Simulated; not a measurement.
# LuTlO3: the cost of one run

Program: an electronic-structure code. Level of theory: DFT PBE, scalar-relativistic, plane waves, PAW. These are calculated values, not measurements.

## (1) Starting point

It takes space group Pm-3m (No. 221, cubic). Conventional cell: a = 4.344 Å, b = 4.344 Å, c = 4.344 Å, α = 90.00°, β = 90.00°, γ = 90.00°. Lu (site symmetry m-3m) is surrounded by 12 O at 3.07 Å. Tl (site symmetry m-3m) is surrounded by 6 O at 2.17 Å. Around O (site symmetry 4/mmm) lie 2 Tl at 2.17 Å and 4 Lu at 3.07 Å.

As a file:

```cif
data_structure
_symmetry_space_group_name_H-M 'Pm-3m'
_symmetry_Int_Tables_number 221
_cell_length_a 4.3436
_cell_length_b 4.3436
_cell_length_c 4.3436
_cell_angle_alpha 90.000
_cell_angle_beta 90.000
_cell_angle_gamma 90.000
_cell_volume 81.95
loop_
_atom_site_label
_atom_site_type_symbol
_atom_site_symmetry_multiplicity
_atom_site_Wyckoff_symbol
_atom_site_fract_x
_atom_site_fract_y
_atom_site_fract_z
_atom_site_occupancy
Lu1 Lu 1 a 0.00000 0.00000 0.00000 1
Tl1 Tl 1 b 0.50000 0.50000 0.50000 1
O1 O 3 c 0.00000 0.50000 0.50000 1
```

The cell is invented: random cell by space group and Wyckoff sites (Pm-3m, No. 221). The dimensions are guesses.

## (2) Probe: one point on a coarse mesh

Input file input.yaml:

```yaml
crystal:
  lattice:
    - [4.34362872, 0.0, 0.0]
    - [0.0, 4.34362872, 0.0]
    - [0.0, 0.0, 4.34362872]
  atoms:
    - { symbol: Lu, position: [0.0, 0.0, 0.0] }
    - { symbol: Tl, position: [0.5, 0.5, 0.5] }
    - { symbol: O, position: [0.0, 0.5, 0.5] }
    - { symbol: O, position: [0.5, 0.0, 0.5] }
    - { symbol: O, position: [0.5, 0.5, 0.0] }
basis:
  ecutwfc: 420
kpoints:
  mp_grid: { grid: [4, 4, 4] }
hamiltonian:
  xc: pbe
scf:
  occupations: { method: gaussian, width: 0.1 }
  lower_state_search: "off"
output:
  forces: true
  stress: true
  eigenvalues: true
```

Started as:

```sh
$ dft run input.yaml --threads 1 --pin off --max-ram 2048MiB --backend cpu --events-out ev --progress --plain --runs-dir out
```

What time and memory should one allow on 1 thread of Arm Neoverse V1, shared host?

About 3.2 s, with a peak of 0.33 GiB.
